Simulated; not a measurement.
# SnGeTe2: the cost of one run

Computed with an electronic-structure code (DFT PBE, scalar-relativistic, plane waves, PAW, unless a step's input says otherwise).

### Step 1. The structure to begin with

Symmetry: P4/mmm, No. 123, tetragonal system. Conventional cell: a = 4.351 Å, b = 4.351 Å, c = 6.153 Å, α = 90.00°, β = 90.00°, γ = 90.00°. Sn (site symmetry 4/mmm) is surrounded by 6 Te at 3.08 Å. Ge (site symmetry 4/mmm) has 6 Te at 3.08 Å as nearest neighbours. Te (site symmetry 4/mmm) has 2 Ge at 3.08 Å and 4 Sn at 3.08 Å as nearest neighbours. Te (site symmetry 4/mmm) is surrounded by 2 Sn at 3.08 Å and 4 Ge at 3.08 Å.

Structure file:

```cif
data_structure
_symmetry_space_group_name_H-M 'P 1'
_symmetry_Int_Tables_number 1
_cell_length_a 4.3510
_cell_length_b 4.3510
_cell_length_c 6.1533
_cell_angle_alpha 90.000
_cell_angle_beta 90.000
_cell_angle_gamma 90.000
_cell_volume 116.49
loop_
_atom_site_label
_atom_site_type_symbol
_atom_site_fract_x
_atom_site_fract_y
_atom_site_fract_z
_atom_site_occupancy
Sn1 Sn 0.50000 0.50000 0.50000 1
Ge1 Ge 0.00000 0.00000 0.00000 1
Te1 Te 0.00000 0.00000 0.50000 1
Te2 Te 0.50000 0.50000 0.00000 1
```

The start is an ordering of an alloy on its end members' structure types: elements ordered on the sites of the GeTe type, Ge/Sn on Ge (P4/mmm, No. 123).

### Step 2. Probe: one point on a coarse mesh

input.yaml

```yaml
crystal:
  lattice:
    - [4.35102493, 0.0, 0.0]
    - [0.0, 4.35102493, 0.0]
    - [0.0, 0.0, 6.15327846]
  atoms:
    - { symbol: Sn, position: [0.5, 0.5, 0.5] }
    - { symbol: Ge, position: [0.0, 0.0, 0.0] }
    - { symbol: Te, position: [0.0, 0.0, 0.5] }
    - { symbol: Te, position: [0.5, 0.5, 0.0] }
basis:
  ecutwfc: 420
kpoints:
  mp_grid: { grid: [4, 4, 4] }
hamiltonian:
  xc: pbe
scf:
  occupations: { method: gaussian, width: 0.1 }
  lower_state_search: "off"
output:
  forces: true
  stress: true
  eigenvalues: true
```

The run is started by

```console
> dft run input.yaml --threads 1 --pin off --max-ram 2560MiB --backend cpu --events-out ev --progress --plain --runs-dir out
```

What time and memory should one allow on 1 thread of Intel Xeon Platinum 8488C (Sapphire Rapids), shared host?

About 3 s, with a peak of 0.46 GiB.
